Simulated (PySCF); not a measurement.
# CaSe⁻ with other numerical set-ups, part 2 of 3

PySCF 2.14.0; each run moves one setting of the base script, with the edits that it forces. The steps go on from the part before.

## 4. 6-31g*

Edit 2 changes basis set: sto-3g → 6-31g*.

Input file input.py:

```python
from pyscf import gto, scf, mcscf, mrpt

mol = gto.M(
    atom='Ca 0 0 0; Se 0 0 2.739',
    basis='6-31g*',
    charge=-1,
    spin=1,
    symmetry=True,
    verbose=4,
)
mf = scf.ROHF(mol)
mf = mf.newton()
mf.kernel()
mc = mcscf.CASSCF(mf, 6, 5)
mc.kernel()
mc.analyze()
mrpt.NEVPT(mc).kernel()
mf.dip_moment()
print('orbital energies (hartree):', mf.mo_energy[..., max(0, mol.nelec[1]-3):mol.nelec[0]+3].round(4))
```

Started as:

```sh
$ OMP_NUM_THREADS=1 python input.py
```

What it wrote:

```text
[... 19 set-up lines left out, the same as in an earlier log ...]
num. orbitals of irrep A1 = 22
num. orbitals of irrep E1x = 12
num. orbitals of irrep E1y = 12
num. orbitals of irrep E2x = 4
num. orbitals of irrep E2y = 4
number of shells = 22
number of NR pGTOs = 170
number of NR cGTOs = 54
basis = 6-31g*
[... 4 set-up lines left out, the same as in an earlier log ...]
******** <class 'pyscf.soscf.newton_ah.SecondOrderSymAdaptedROHF'> ********
method = SecondOrderSymAdaptedROHF
[... 13 set-up lines left out, the same as in an earlier log ...]
******** <class 'pyscf.scf.hf_symm.SymAdaptedROHF'> Newton solver flags ********
[... 18 set-up lines left out, the same as in an earlier log ...]
Initial guess E= -3076.19157082604  |g|= 0.411146
macro= 0  E= -3076.29612026922  delta_E= -0.104549  |g|= 0.325335  3 KF 17 JK
macro= 1  E= -3076.30759810103  delta_E= -0.0114778  |g|= 0.0522418  3 KF 10 JK
macro= 2  E= -3076.30776550512  delta_E= -0.000167404  |g|= 0.0001164  3 KF 13 JK
macro= 3  E= -3076.30776550559  delta_E= -4.64752e-10  |g|= 1.07027e-05  1 KF 4 JK
Canonicalize SCF orbitals
macro X = 4  E=-3076.30776550559  |g|= 1.07027e-05  total 11 KF 49 JK
converged SCF energy = -3076.30776550559

******** <class 'pyscf.mcscf.mc1step_symm.SymAdaptedCASSCF'> ********
CAS (3e+2e, 6o), ncore = 25, nvir = 23
max_cycle_macro = 50
max_cycle_micro = 4
conv_tol = 1e-07
conv_tol_grad = None
orbital rotation max_stepsize = 0.02
orbital rotation threshold for CI restart = 0.01
augmented hessian ah_max_cycle = 30
augmented hessian ah_conv_tol = 1e-12
augmented hessian ah_linear dependence = 1e-14
augmented hessian ah_level shift = 1e-08
augmented hessian ah_start_tol = 2.5
augmented hessian ah_start_cycle = 3
augmented hessian ah_grad_trust_region = 3
kf_trust_region = 3
kf_interval = 4
ci_response_space = 4
ci_grad_trust_region = 3
with_dep4 0
natorb = False
canonicalization = True
sorting_mo_energy = False
ao2mo_level = 2
internal_rotation = False
******** <class 'pyscf.fci.direct_spin1_symm.FCISolver'> ********
max. cycles = 50
conv_tol = 1e-08
davidson only = False
linear dependence = 1e-12
level shift = 0.001
max iter space = 12
nroots = 1
pspace_size = 400
spin = None
CI wfn symmetry = None
Symmetries of active orbitals: E1x E1y A1 E1x E1y A1
Active space CI wfn symmetry = A1
CASCI E = -3076.31216683460  S^2 = 0.7500000
Set conv_tol_grad to 0.000316228
macro iter   1 ( 21 JK    4 micro), CASSCF E = -3076.32395669136  dE = -1.17898568e-02  S^2 = 0.7500000
               |grad[o]|=0.0285  |grad[c]|=0.0127  |ddm|=0.0888  |maxRot[o]|=0.312
macro iter   2 ( 21 JK    4 micro), CASSCF E = -3076.32833248624  dE = -4.37579487e-03  S^2 = 0.7500000
               |grad[o]|=0.0345  |grad[c]|=0.00577  |ddm|=0.0265  |maxRot[o]|=0.308
macro iter   3 ( 20 JK    4 micro), CASSCF E = -3076.32898711576  dE = -6.54629522e-04  S^2 = 0.7500000
               |grad[o]|=0.011  |grad[c]|=0.00345  |ddm|=0.0125  |maxRot[o]|=0.293
macro iter   4 ( 11 JK    4 micro), CASSCF E = -3076.32903913568  dE = -5.20199219e-05  S^2 = 0.7500000
               |grad[o]|=0.000973  |grad[c]|=0.00103  |ddm|=0.00778  |maxRot[o]|=0.115
macro iter   5 (  9 JK    4 micro), CASSCF E = -3076.32904420810  dE = -5.07242521e-06  S^2 = 0.7500000
               |grad[o]|=0.000805  |grad[c]|=0.000367  |ddm|=0.00466  |maxRot[o]|=0.0195
macro iter   6 (  3 JK    1 micro), CASSCF E = -3076.32904445969  dE = -2.51585789e-07  S^2 = 0.7500000
               |grad[o]|=0.000321  |grad[c]|=0.000213  |ddm|=0.00061  |maxRot[o]|=0.00173
macro iter   7 (  3 JK    1 micro), CASSCF E = -3076.32904458855  dE = -1.28863576e-07  S^2 = 0.7500000
               |grad[o]|=0.000207  |grad[c]|=0.000161  |ddm|=0.000455  |maxRot[o]|=0.000992
macro iter   8 (  3 JK    1 micro), CASSCF E = -3076.32904466326  dE = -7.47072590e-08  S^2 = 0.7500000
               |grad[o]|=0.000155  |grad[c]|=0.000124  |ddm|=0.000344  |maxRot[o]|=0.000852
1-step CASSCF converged in   8 macro ( 91 JK  23 micro) steps
CASSCF canonicalization
Density matrix diagonal elements [1.95759306 1.95759306 0.99845936 0.0405537  0.0405537  0.00524712]
CASSCF energy = -3076.32904466326
CASCI E = -3076.32904466326  E(CI) = -2.84227216394265  S^2 = 0.7500000
Natural occ [1.96443469 1.96443469 0.99957427 0.03371207 0.03371207 0.00413221]
Natural orbital (expansion on meta-Lowdin AOs) in CAS space
               #1        #2        #3        #4        #5
0 Ca 1s         -0.00000  -0.00000  -0.00006   0.00000   0.00000
0 Ca 2s         -0.00000   0.00000  -0.00213  -0.00000  -0.00000
0 Ca 3s         -0.00000   0.00000  -0.00782   0.00000  -0.00000
0 Ca 4s          0.00000  -0.00000   0.80796  -0.00000   0.00000
0 Ca 5s         -0.00000  -0.00000   0.15080  -0.00000  -0.00000
0 Ca 2px         0.00003  -0.00000  -0.00000   0.00018   0.00000
0 Ca 2py         0.00000   0.00003   0.00000  -0.00000   0.00018
0 Ca 2pz         0.00000  -0.00000  -0.00014  -0.00000  -0.00000
0 Ca 3px        -0.00062   0.00000   0.00000   0.00152  -0.00000
0 Ca 3py         0.00000  -0.00062   0.00000  -0.00000   0.00152
0 Ca 3pz        -0.00000  -0.00000   0.00536   0.00000  -0.00000
0 Ca 4px         0.25200   0.00000  -0.00000   0.72662  -0.00000
0 Ca 4py         0.00000   0.25200  -0.00000   0.00000   0.72662
0 Ca 4pz         0.00000   0.00000  -0.42556   0.00000   0.00000
0 Ca 5px         0.05250   0.00000  -0.00000   0.14110  -0.00000
0 Ca 5py        -0.00000   0.05250  -0.00000  -0.00000   0.14110
0 Ca 5pz        -0.00000  -0.00000  -0.10054  -0.00000  -0.00000
0 Ca 3dxy        0.00000  -0.00000  -0.00000   0.00000  -0.00000
0 Ca 3dyz        0.00000   0.06857  -0.00000  -0.00000   0.17007
0 Ca 3dz^2      -0.00000  -0.00000   0.06733  -0.00000  -0.00000
0 Ca 3dxz        0.06857  -0.00000   0.00000   0.17007  -0.00000
0 Ca 3dx2-y2     0.00000  -0.00000   0.00000   0.00000   0.00000
1 Se 1s          0.00000  -0.00000   0.00007  -0.00000   0.00000
1 Se 2s          0.00000   0.00000   0.00027  -0.00000  -0.00000
1 Se 3s          0.00000  -0.00000  -0.00076  -0.00000   0.00000
1 Se 4s          0.00000  -0.00000   0.12941  -0.00000   0.00000
1 Se 5s          0.00000   0.00000  -0.14164   0.00000  -0.00000
1 Se 2px         0.00104   0.00000  -0.00000  -0.00105  -0.00000
1 Se 2py         0.00000   0.00104  -0.00000  -0.00000  -0.00105
1 Se 2pz        -0.00000  -0.00000   0.00029   0.00000  -0.00000
1 Se 3px        -0.00982   0.00000  -0.00000   0.00334  -0.00000
1 Se 3py         0.00000  -0.00982   0.00000  -0.00000   0.00334
1 Se 3pz        -0.00000   0.00000  -0.00115  -0.00000  -0.00000
1 Se 4px         0.95622   0.00000  -0.00000  -0.28455   0.00000
1 Se 4py        -0.00000   0.95622  -0.00000   0.00000  -0.28455
1 Se 4pz         0.00000  -0.00000   0.27778  -0.00000   0.00000
1 Se 5px         0.11522  -0.00000  -0.00000   0.57705  -0.00000
1 Se 5py        -0.00000   0.11522   0.00000  -0.00000   0.57705
1 Se 5pz         0.00000   0.00000   0.11593   0.00000  -0.00000
1 Se 3dxy       -0.00000  -0.00000  -0.00000   0.00000   0.00000
1 Se 3dyz        0.00000   0.00064  -0.00000  -0.00000  -0.00031
1 Se 3dz^2       0.00000  -0.00000   0.00022  -0.00000  -0.00000
1 Se 3dxz        0.00064  -0.00000   0.00000  -0.00031  -0.00000
1 Se 3dx2-y2     0.00000   0.00000   0.00000   0.00000   0.00000
1 Se 4dxy       -0.00000   0.00000  -0.00000  -0.00000   0.00000
1 Se 4dyz       -0.00000   0.03589   0.00000  -0.00000   0.09559
1 Se 4dz^2       0.00000   0.00000   0.03484   0.00000   0.00000
1 Se 4dxz        0.03589   0.00000   0.00000   0.09559   0.00000
1 Se 4dx2-y2    -0.00000  -0.00000   0.00000  -0.00000  -0.00000
1 Se 5dxy        0.00000  -0.00000  -0.00000   0.00000  -0.00000
1 Se 5dyz       -0.00000   0.00347  -0.00000   0.00000   0.00929
1 Se 5dz^2      -0.00000   0.00000  -0.00119  -0.00000   0.00000
1 Se 5dxz        0.00347  -0.00000   0.00000   0.00929  -0.00000
1 Se 5dx2-y2     0.00000   0.00000   0.00000   0.00000   0.00000
               #6
0 Ca 1s         -0.00000
0 Ca 2s         -0.00062
0 Ca 3s         -0.00381
0 Ca 4s          0.28450
0 Ca 5s          0.24529
0 Ca 2px        -0.00000
0 Ca 2py         0.00000
0 Ca 2pz         0.00003
0 Ca 3px         0.00000
0 Ca 3py        -0.00000
0 Ca 3pz         0.00250
0 Ca 4px         0.00000
0 Ca 4py         0.00000
0 Ca 4pz         0.39949
0 Ca 5px        -0.00000
0 Ca 5py         0.00000
0 Ca 5pz         0.18364
0 Ca 3dxy       -0.00000
0 Ca 3dyz        0.00000
0 Ca 3dz^2      -0.11964
0 Ca 3dxz       -0.00000
0 Ca 3dx2-y2     0.00000
1 Se 1s          0.00063
1 Se 2s          0.00224
1 Se 3s         -0.00598
1 Se 4s          0.09367
1 Se 5s          0.68354
1 Se 2px        -0.00000
1 Se 2py         0.00000
1 Se 2pz         0.00031
1 Se 3px        -0.00000
1 Se 3py        -0.00000
1 Se 3pz        -0.00091
1 Se 4px        -0.00000
1 Se 4py        -0.00000
1 Se 4pz         0.09364
1 Se 5px         0.00000
1 Se 5py        -0.00000
1 Se 5pz        -0.20602
1 Se 3dxy       -0.00000
1 Se 3dyz       -0.00000
1 Se 3dz^2      -0.00050
1 Se 3dxz        0.00000
1 Se 3dx2-y2     0.00000
1 Se 4dxy       -0.00000
1 Se 4dyz       -0.00000
1 Se 4dz^2       0.35091
1 Se 4dxz       -0.00000
1 Se 4dx2-y2     0.00000
1 Se 5dxy       -0.00000
1 Se 5dyz       -0.00000
1 Se 5dz^2       0.02923
1 Se 5dxz       -0.00000
1 Se 5dx2-y2     0.00000
<mo_coeff-mcscf|mo_coeff-hf>  1      1        1.00000000
<mo_coeff-mcscf|mo_coeff-hf>  2      2        1.00000000
<mo_coeff-mcscf|mo_coeff-hf>  3      3        1.00000000
<mo_coeff-mcscf|mo_coeff-hf>  4      4        1.00000000
<mo_coeff-mcscf|mo_coeff-hf>  5      5        0.99999999
<mo_coeff-mcscf|mo_coeff-hf>  6      6        0.99999999
<mo_coeff-mcscf|mo_coeff-hf>  7      7        0.99999998
<mo_coeff-mcscf|mo_coeff-hf>  8      8        1.00000000
<mo_coeff-mcscf|mo_coeff-hf>  9      9        1.00000000
<mo_coeff-mcscf|mo_coeff-hf>  10     10       0.99999998
[... 65 lines left out ...]
 ** Mulliken pop  **
pop of  0 Ca 1s           2.00000
pop of  0 Ca 2s           1.99999
pop of  0 Ca 3s           1.99988
pop of  0 Ca 4s           0.94719
pop of  0 Ca 5s           0.02661
pop of  0 Ca 2px          2.00000
pop of  0 Ca 2py          2.00000
pop of  0 Ca 2pz          2.00000
pop of  0 Ca 3px          1.99984
pop of  0 Ca 3py          1.99984
pop of  0 Ca 3pz          1.99968
pop of  0 Ca 4px          0.14255
pop of  0 Ca 4py          0.14255
pop of  0 Ca 4pz          0.18705
pop of  0 Ca 5px          0.00609
pop of  0 Ca 5py          0.00609
pop of  0 Ca 5pz          0.01292
pop of  0 Ca 3dxy         0.00000
pop of  0 Ca 3dyz         0.01037
pop of  0 Ca 3dz^2        0.01205
pop of  0 Ca 3dxz         0.01037
pop of  0 Ca 3dx2-y2      0.00000
pop of  1 Se 1s           2.00000
pop of  1 Se 2s           1.99998
pop of  1 Se 3s           1.99990
pop of  1 Se 4s           1.94899
pop of  1 Se 5s           0.02781
pop of  1 Se 2px          2.00000
pop of  1 Se 2py          2.00000
pop of  1 Se 2pz          2.00000
pop of  1 Se 3px          1.99997
pop of  1 Se 3py          1.99997
pop of  1 Se 3pz          1.99998
pop of  1 Se 4px          1.79916
pop of  1 Se 4py          1.79916
pop of  1 Se 4pz          1.81763
pop of  1 Se 5px          0.03732
pop of  1 Se 5py          0.03732
pop of  1 Se 5pz          0.01874
pop of  1 Se 3dxy         1.99999
pop of  1 Se 3dyz         1.99999
pop of  1 Se 3dz^2        1.99999
pop of  1 Se 3dxz         1.99999
pop of  1 Se 3dx2-y2      1.99999
pop of  1 Se 4dxy         0.00000
pop of  1 Se 4dyz         0.00284
pop of  1 Se 4dz^2        0.00527
pop of  1 Se 4dxz         0.00284
pop of  1 Se 4dx2-y2      0.00000
pop of  1 Se 5dxy         0.00000
pop of  1 Se 5dyz         0.00003
pop of  1 Se 5dz^2        0.00005
pop of  1 Se 5dxz         0.00003
pop of  1 Se 5dx2-y2      0.00000
 ** Mulliken atomic charges  **
charge of    0Ca =      0.49695
charge of    1Se =     -1.49695
Mulliken spin population analysis on meta-Lowdin AOs:
 ** Mulliken pop on meta-lowdin orthogonal AOs  **
 ** Mulliken pop  **
pop of  0 Ca 1s           0.00000
pop of  0 Ca 2s           0.00000
pop of  0 Ca 3s           0.00006
pop of  0 Ca 4s           0.65086
pop of  0 Ca 5s           0.02263
pop of  0 Ca 2px          0.00000
pop of  0 Ca 2py          0.00000
pop of  0 Ca 2pz          0.00000
pop of  0 Ca 3px         -0.00000
pop of  0 Ca 3py         -0.00000
pop of  0 Ca 3pz          0.00003
pop of  0 Ca 4px          0.00887
pop of  0 Ca 4py          0.00887
pop of  0 Ca 4pz          0.18112
pop of  0 Ca 5px          0.00036
pop of  0 Ca 5py          0.00036
pop of  0 Ca 5pz          0.01014
pop of  0 Ca 3dxy         0.00000
pop of  0 Ca 3dyz         0.00056
pop of  0 Ca 3dz^2        0.00454
pop of  0 Ca 3dxz         0.00056
pop of  0 Ca 3dx2-y2      0.00000
pop of  1 Se 1s           0.00000
pop of  1 Se 2s           0.00000
pop of  1 Se 3s           0.00000
pop of  1 Se 4s           0.01669
pop of  1 Se 5s           0.02036
pop of  1 Se 2px         -0.00000
pop of  1 Se 2py         -0.00000
pop of  1 Se 2pz          0.00000
pop of  1 Se 3px         -0.00000
pop of  1 Se 3py         -0.00000
pop of  1 Se 3pz          0.00000
pop of  1 Se 4px         -0.01235
pop of  1 Se 4py         -0.01235
pop of  1 Se 4pz          0.07694
pop of  1 Se 5px          0.00337
pop of  1 Se 5py          0.00337
pop of  1 Se 5pz          0.01347
pop of  1 Se 3dxy        -0.00000
pop of  1 Se 3dyz        -0.00000
pop of  1 Se 3dz^2        0.00000
pop of  1 Se 3dxz        -0.00000
pop of  1 Se 3dx2-y2      0.00000
pop of  1 Se 4dxy         0.00000
pop of  1 Se 4dyz         0.00017
pop of  1 Se 4dz^2        0.00122
pop of  1 Se 4dxz         0.00017
pop of  1 Se 4dx2-y2      0.00000
pop of  1 Se 5dxy         0.00000
pop of  1 Se 5dyz         0.00000
pop of  1 Se 5dz^2        0.00000
pop of  1 Se 5dxz         0.00000
pop of  1 Se 5dx2-y2      0.00000
 ** Mulliken atomic charges  **
charge of    0Ca =     19.11105
charge of    1Se =     33.88895
spop of 0 Ca 1s         0.00000
spop of 0 Ca 2s         0.00000
spop of 0 Ca 3s         0.00006
spop of 0 Ca 4s         0.65086
spop of 0 Ca 5s         0.02263
spop of 0 Ca 2px        0.00000
spop of 0 Ca 2py        0.00000
spop of 0 Ca 2pz        0.00000
spop of 0 Ca 3px       -0.00000
spop of 0 Ca 3py       -0.00000
spop of 0 Ca 3pz        0.00003
spop of 0 Ca 4px        0.00887
spop of 0 Ca 4py        0.00887
spop of 0 Ca 4pz        0.18112
spop of 0 Ca 5px        0.00036
spop of 0 Ca 5py        0.00036
spop of 0 Ca 5pz        0.01014
spop of 0 Ca 3dxy       0.00000
spop of 0 Ca 3dyz       0.00056
spop of 0 Ca 3dz^2      0.00454
spop of 0 Ca 3dxz       0.00056
spop of 0 Ca 3dx2-y2    0.00000
spop of 1 Se 1s         0.00000
spop of 1 Se 2s         0.00000
spop of 1 Se 3s         0.00000
spop of 1 Se 4s         0.01669
spop of 1 Se 5s         0.02036
spop of 1 Se 2px       -0.00000
spop of 1 Se 2py       -0.00000
spop of 1 Se 2pz        0.00000
spop of 1 Se 3px       -0.00000
spop of 1 Se 3py       -0.00000
spop of 1 Se 3pz        0.00000
spop of 1 Se 4px       -0.01235
spop of 1 Se 4py       -0.01235
spop of 1 Se 4pz        0.07694
spop of 1 Se 5px        0.00337
spop of 1 Se 5py        0.00337
spop of 1 Se 5pz        0.01347
spop of 1 Se 3dxy      -0.00000
spop of 1 Se 3dyz      -0.00000
spop of 1 Se 3dz^2      0.00000
spop of 1 Se 3dxz      -0.00000
spop of 1 Se 3dx2-y2    0.00000
spop of 1 Se 4dxy       0.00000
spop of 1 Se 4dyz       0.00017
spop of 1 Se 4dz^2      0.00122
spop of 1 Se 4dxz       0.00017
spop of 1 Se 4dx2-y2    0.00000
spop of 1 Se 5dxy       0.00000
spop of 1 Se 5dyz       0.00000
spop of 1 Se 5dz^2      0.00000
spop of 1 Se 5dxz       0.00000
spop of 1 Se 5dx2-y2    0.00000
Mulliken atomic spins:
spin of  0Ca =      0.88895
spin of  1Se =      0.11105

******** <class 'pyscf.mrpt.nevpt2.NEVPT'> ********
NEVPT2 (3e+2e, 6o), ncore = 25, nvir = 23
root = 0
Natural occ [1.96443469 1.96443469 0.99957427 0.03371207 0.03371207 0.00413221]
Natural orbital (expansion on meta-Lowdin AOs) in CAS space
               #1        #2        #3        #4        #5
0 Ca 1s         -0.00000  -0.00000  -0.00006   0.00000   0.00000
0 Ca 2s         -0.00000   0.00000  -0.00213  -0.00000  -0.00000
0 Ca 3s         -0.00000   0.00000  -0.00782   0.00000  -0.00000
0 Ca 4s          0.00000  -0.00000   0.80796  -0.00000   0.00000
0 Ca 5s         -0.00000  -0.00000   0.15080  -0.00000  -0.00000
0 Ca 2px         0.00003  -0.00000  -0.00000   0.00018   0.00000
0 Ca 2py         0.00000   0.00003   0.00000  -0.00000   0.00018
0 Ca 2pz         0.00000  -0.00000  -0.00014  -0.00000  -0.00000
0 Ca 3px        -0.00062   0.00000   0.00000   0.00152  -0.00000
0 Ca 3py         0.00000  -0.00062   0.00000  -0.00000   0.00152
0 Ca 3pz        -0.00000  -0.00000   0.00536   0.00000  -0.00000
0 Ca 4px         0.25200   0.00000  -0.00000   0.72662  -0.00000
0 Ca 4py         0.00000   0.25200  -0.00000   0.00000   0.72662
0 Ca 4pz         0.00000   0.00000  -0.42556   0.00000   0.00000
0 Ca 5px         0.05250   0.00000  -0.00000   0.14110  -0.00000
0 Ca 5py        -0.00000   0.05250  -0.00000  -0.00000   0.14110
0 Ca 5pz        -0.00000  -0.00000  -0.10054  -0.00000  -0.00000
0 Ca 3dxy        0.00000  -0.00000  -0.00000   0.00000  -0.00000
0 Ca 3dyz        0.00000   0.06857  -0.00000  -0.00000   0.17007
0 Ca 3dz^2      -0.00000  -0.00000   0.06733  -0.00000  -0.00000
0 Ca 3dxz        0.06857  -0.00000   0.00000   0.17007  -0.00000
0 Ca 3dx2-y2     0.00000  -0.00000   0.00000   0.00000   0.00000
1 Se 1s          0.00000  -0.00000   0.00007  -0.00000   0.00000
1 Se 2s          0.00000   0.00000   0.00027  -0.00000  -0.00000
1 Se 3s          0.00000  -0.00000  -0.00076  -0.00000   0.00000
1 Se 4s          0.00000  -0.00000   0.12941  -0.00000   0.00000
1 Se 5s          0.00000   0.00000  -0.14164   0.00000  -0.00000
1 Se 2px         0.00104   0.00000  -0.00000  -0.00105  -0.00000
1 Se 2py         0.00000   0.00104  -0.00000  -0.00000  -0.00105
1 Se 2pz        -0.00000  -0.00000   0.00029   0.00000  -0.00000
1 Se 3px        -0.00982   0.00000  -0.00000   0.00334  -0.00000
1 Se 3py         0.00000  -0.00982   0.00000  -0.00000   0.00334
1 Se 3pz        -0.00000   0.00000  -0.00115  -0.00000  -0.00000
1 Se 4px         0.95622   0.00000  -0.00000  -0.28455   0.00000
1 Se 4py        -0.00000   0.95622  -0.00000   0.00000  -0.28455
1 Se 4pz         0.00000  -0.00000   0.27778  -0.00000   0.00000
1 Se 5px         0.11522  -0.00000  -0.00000   0.57705  -0.00000
1 Se 5py        -0.00000   0.11522   0.00000  -0.00000   0.57705
1 Se 5pz         0.00000   0.00000   0.11593   0.00000  -0.00000
1 Se 3dxy       -0.00000  -0.00000  -0.00000   0.00000   0.00000
1 Se 3dyz        0.00000   0.00064  -0.00000  -0.00000  -0.00031
1 Se 3dz^2       0.00000  -0.00000   0.00022  -0.00000  -0.00000
1 Se 3dxz        0.00064  -0.00000   0.00000  -0.00031  -0.00000
1 Se 3dx2-y2     0.00000   0.00000   0.00000   0.00000   0.00000
1 Se 4dxy       -0.00000   0.00000  -0.00000  -0.00000   0.00000
1 Se 4dyz       -0.00000   0.03589   0.00000  -0.00000   0.09559
1 Se 4dz^2       0.00000   0.00000   0.03484   0.00000   0.00000
1 Se 4dxz        0.03589   0.00000   0.00000   0.09559   0.00000
1 Se 4dx2-y2    -0.00000  -0.00000   0.00000  -0.00000  -0.00000
1 Se 5dxy        0.00000  -0.00000  -0.00000   0.00000  -0.00000
1 Se 5dyz       -0.00000   0.00347  -0.00000   0.00000   0.00929
1 Se 5dz^2      -0.00000   0.00000  -0.00119  -0.00000   0.00000
1 Se 5dxz        0.00347  -0.00000   0.00000   0.00929  -0.00000
1 Se 5dx2-y2     0.00000   0.00000   0.00000   0.00000   0.00000
               #6
0 Ca 1s         -0.00000
0 Ca 2s         -0.00062
0 Ca 3s         -0.00381
0 Ca 4s          0.28450
0 Ca 5s          0.24529
0 Ca 2px        -0.00000
0 Ca 2py         0.00000
0 Ca 2pz         0.00003
0 Ca 3px         0.00000
0 Ca 3py        -0.00000
0 Ca 3pz         0.00250
0 Ca 4px         0.00000
0 Ca 4py         0.00000
0 Ca 4pz         0.39949
0 Ca 5px        -0.00000
0 Ca 5py         0.00000
0 Ca 5pz         0.18364
0 Ca 3dxy       -0.00000
0 Ca 3dyz        0.00000
0 Ca 3dz^2      -0.11964
0 Ca 3dxz       -0.00000
0 Ca 3dx2-y2     0.00000
1 Se 1s          0.00063
1 Se 2s          0.00224
1 Se 3s         -0.00598
1 Se 4s          0.09367
1 Se 5s          0.68354
1 Se 2px        -0.00000
1 Se 2py         0.00000
1 Se 2pz         0.00031
1 Se 3px        -0.00000
1 Se 3py        -0.00000
1 Se 3pz        -0.00091
1 Se 4px        -0.00000
1 Se 4py        -0.00000
1 Se 4pz         0.09364
1 Se 5px         0.00000
1 Se 5py        -0.00000
1 Se 5pz        -0.20602
1 Se 3dxy       -0.00000
1 Se 3dyz       -0.00000
1 Se 3dz^2      -0.00050
1 Se 3dxz        0.00000
1 Se 3dx2-y2     0.00000
1 Se 4dxy       -0.00000
1 Se 4dyz       -0.00000
1 Se 4dz^2       0.35091
1 Se 4dxz       -0.00000
1 Se 4dx2-y2     0.00000
1 Se 5dxy       -0.00000
1 Se 5dyz       -0.00000
1 Se 5dz^2       0.02923
1 Se 5dxz       -0.00000
1 Se 5dx2-y2     0.00000
<CAS-nat-orb|mo-hf>  26     26       0.99808713
<CAS-nat-orb|mo-hf>  27     27       0.99808713
<CAS-nat-orb|mo-hf>  28     28       0.99804687
<CAS-nat-orb|mo-hf>  29     29       0.74384021
<CAS-nat-orb|mo-hf>  29     41       0.52692727
<CAS-nat-orb|mo-hf>  30     30       0.74384021
<CAS-nat-orb|mo-hf>  30     42       0.52692727
<CAS-nat-orb|mo-hf>  31     31       0.60100217
<CAS-nat-orb|mo-hf>  31     43       0.56648823
<CAS-nat-orb|mo-hf>  31     44      -0.48187559
Sr    (-1)',   E = -0.00358497852660
Si    (+1)',   E = -0.00583972147389
Sijrs (0)  ,   E = -0.18175977131533
Sijr  (+1) ,   E = -0.02381020829210
Srsi  (-1) ,   E = -0.03157159170570
Srs   (-2) ,   E = -0.01849476792818
Sij   (+2) ,   E = -0.00243608641082
Sir   (0)' ,   E = -0.03121510796468
Nevpt2 Energy = -0.298712233617307

WARN: System has nonzero charge -1; the dipole moment is origin-dependent.
Location of origin: [0. 0. 0.]

Dipole moment(X, Y, Z, Debye):  0.00000,  0.00000, -12.05275
orbital energies (hartree): [-0.113  -0.0785 -0.0785  0.0289  0.1523  0.1523  0.1924]
```

Run time: 3.7 s. Hardware: 1 thread of Intel Xeon Platinum 8488C, shared host.

Outcome: E(SCF) = -3076.307766 Eh, 4 macro-iterations, E(CAS) − E(SCF) = -0.02128 Eh, NEVPT2 = -0.29871 Eh.

Natural occupations of the active orbitals: 1.96, 1.96, 1.00, 0.03, 0.03, 0.00. All lie within 0.1 of a whole number.

[end of part 2 of 3]
